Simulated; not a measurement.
# TiW3Se: one candidate of a structure search, part 4 of 4

Where does this trial cell of TiW3Se go when cell and atoms are let free?

DFT PBE, scalar-relativistic, plane waves, PAW. The steps go on from the part before.

## 5. Changed: mp_grid.shift [0.5, 0.5, 0.5]

Input file input.yaml:

```yaml
crystal:
  lattice:
    - [2.5025463839, -4.4028241837, 0.0]
    - [2.5025463839, 4.4028241837, 0.0]
    - [0.0, 0.0, 4.6985696517]
  atoms:
    - { symbol: Ti, position: [0.0, 0.0, 0.0] }
    - { symbol: W, position: [0.0, 0.0, 0.5] }
    - { symbol: W, position: [0.0, 0.5, 0.0] }
    - { symbol: W, position: [0.5, 0.0, 0.0] }
    - { symbol: Se, position: [0.5, 0.5, 0.5] }
basis:
  ecutwfc: 420
kpoints:
  mp_grid: { grid: [10, 10, 8], shift: [0.5, 0.5, 0.5] }
hamiltonian:
  xc: pbe
scf:
  occupations: { method: gaussian, width: 0.1 }
output:
  forces: true
  eigenvalues: true
  stress: true
relax:
  adjacent_minimum: "off"
  f_tol: 0.01
  max_steps: 80
  cell: { stress_tol: 0.05 }
```

Started as:

```console
dft run input.yaml --threads 1 --pin off --max-ram 2560MiB --backend cpu --events-out ev --progress --plain --runs-dir out
```

Standard output (excerpt; [...] marks lines left out):

```text
Warning: RAYON_NUM_THREADS=1 ignored (pool sized by the plan → 1); use --threads N
[...]
Pseudopotentials: kind: paw
Pseudopotential: Ti, paw, valence charge 12, recommended cutoff 420 eV (normal), Ti.paw
Pseudopotential: W, paw, valence charge 14, recommended cutoff 420 eV (normal), W.paw
Pseudopotential: Se, paw, valence charge 16, recommended cutoff 420 eV (normal), Se.paw
Functional definition: PBE
[...]
Crystal: 5 atoms, lattice volume = 103.540 Å³
[...]
  cell:  # Å, volume = 104.6779 Å³
    - [2.4715583261577168, -4.453949544942793, 0.0]
    - [2.4715583261577168, 4.453949544942793, 0.0]
    - [0.0, 0.0, 4.754543698091737]
  atoms:
    - { symbol: Ti, position: [0.0, 0.0, 0.0] }
    - { symbol: W, position: [0.0, 0.0, 0.5000000000000001] }
    - { symbol: W, position: [0.0, 0.5, 0.0] }
    - { symbol: W, position: [0.5, 0.0, 0.0] }
    - { symbol: Se, position: [0.5, 0.5, 0.5000000000000001] }
```

Run time: 73 s. Hardware: 1 thread of Intel Xeon 6975P-C (Granite Rapids), shared host; peak memory 0.72 GiB.

| run | ending | energy change | pressure (GPa) | gap (eV) | force (eV/Å) | cycles | time |
| --- | --- | --- | --- | --- | --- | --- | --- |
| step 4 | converged | 0 | 0.0 | 0.00 | 0.00 | - | 1.9 min |
| variant | converged | +3.8 meV/atom | 0.0 | 0.00 | 0.00 | - | 73 s |

Changing the k-point mesh moves the energy by +3.8 meV/atom, and the final volume goes from 104.51 to 104.68 Å³. Sampling errors of the energy have no fixed sign. Cost: 73 s against 1.9 min.

## 6. Summary of results

What follows sums up all 4 parts. Changes of volume or cell count from the first structure of part 1.

```
                              quantity                                                                      value
symmetry at the end (tolerance 0.05 Å)                                                  space group Cmmm (No. 65)
                     conventional cell  a = 4.944 Å, b = 8.921 Å, c = 4.740 Å, α = 90.00°, β = 90.00°, γ = 90.00°
                                volume                                                              20.90 Å³/atom
              energy over the elements                                                              +1.68 eV/atom
                       gap on the mesh                                                               none (metal)
```

**Reading.** The space group Cmmm (No. 65) is kept, and the volume per atom grows by 36.6 % from the first guess. The formation energy is positive, so the separate elements lie lower. No finished test with a distortion of lower symmetry is shown, so the end may be a saddle point. The runs treat W without spin-orbit coupling. Other magnetic orders were not searched.
